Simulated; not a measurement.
**NaLi3: a trial structure relaxed**

Where does NaLi3 go from the start given, Ni3Sb type (Pmmn, No. 59)?

Computed with an electronic-structure code (DFT PBE, scalar-relativistic, plane waves, PAW, unless a step's input says otherwise).

## 1. The system as given

Symmetry: Pmmn, No. 59, orthorhombic system. Conventional cell: a = 5.140 Å, b = 6.394 Å, c = 5.409 Å, α = 90.00°, β = 90.00°, γ = 90.00°. Na (site symmetry mm2) is surrounded by 12 Li at 3.13 to 3.20 Å. Around Li (site symmetry m) lie 4 Na at 3.13 to 3.16 Å and 8 Li at 3.13 to 3.20 Å. Li (site symmetry mm2) is surrounded by 8 Li at 3.13 to 3.16 Å and 4 Na at 3.16 to 3.20 Å.

As a file:

```xyz
8
Lattice="5.1399 0.0000 0.0000 0.0000 6.3935 0.0000 0.0000 0.0000 5.4088" Properties=species:S:1:pos:R:3 pbc="T T T"
Na    0.0000    0.0000    3.6239
Na    2.5699    3.1968    1.7849
Li    0.0000    1.5984    0.9033
Li    0.0000    4.7951    0.9033
Li    2.5699    4.7951    4.5055
Li    2.5699    1.5984    4.5055
Li    2.5699    0.0000    1.7849
Li    0.0000    3.1968    3.6239
```

(A quick probe on a coarse mesh, which set the mesh and smearing, is not shown.)

## 3. Full relaxation

The input, input.yaml:

```yaml
crystal:
  lattice:
    - [5.1398968412, 0.0, 0.0]
    - [0.0, 6.3935010696, 0.0]
    - [0.0, 0.0, 5.4087824002]
  atoms:
    - { symbol: Na, position: [0.0, 0.0, 0.67] }
    - { symbol: Na, position: [0.5, 0.5, 0.33] }
    - { symbol: Li, position: [0.0, 0.25, 0.167] }
    - { symbol: Li, position: [0.0, 0.75, 0.167] }
    - { symbol: Li, position: [0.5, 0.75, 0.833] }
    - { symbol: Li, position: [0.5, 0.25, 0.833] }
    - { symbol: Li, position: [0.5, 0.0, 0.33] }
    - { symbol: Li, position: [0.0, 0.5, 0.67] }
basis:
  ecutwfc: 420
kpoints:
  mp_grid: { grid: [8, 6, 8] }
hamiltonian:
  xc: pbe
scf:
  occupations: { method: gaussian, width: 0.1 }
output:
  forces: true
  stress: true
  eigenvalues: true
relax:
  adjacent_minimum: "off"
  f_tol: 0.01
  max_steps: 80
  cell: { stress_tol: 0.05 }
```

On the command line:

```sh
$ dft run input.yaml --threads 1 --pin off --max-ram 2560MiB --backend cpu --events-out ev --progress --plain --runs-dir out
```

The session goes on with these runs: second relaxation.

Q: Predict the outcome of this session.

As calculated:

Formation energies count from the elements, computed with the same settings in runs not shown here.

| quantity | value |
| --- | --- |
| cell | a = 5.285 Å, b = 6.470 Å, c = 5.714 Å, α = 90.00°, β = 90.00°, γ = 90.00° |
| space group | Pmmn (No. 59) |
| volume | 24.42 Å³/atom |
| gap on the mesh | none (metal) |
| formation energy from the elements | +0.042 eV/atom |

What this shows: The space group stayed Pmmn, and from the first guess the volume went from 22.22 to 24.42 Å³/atom. The formation energy of +0.04 eV/atom is positive, so the elements lie lower than this structure; another structure of the compound can lie lower.

Wall times with 8 atoms in the input: PBE single point, 5.9 s; PBE cell relaxation (2 runs), 53 s to 2.4 min each. They ran on one thread of Arm Neoverse V2. The times give a sense of scale, and aren't a controlled comparison. The hosts were shared, and the program was a development build.
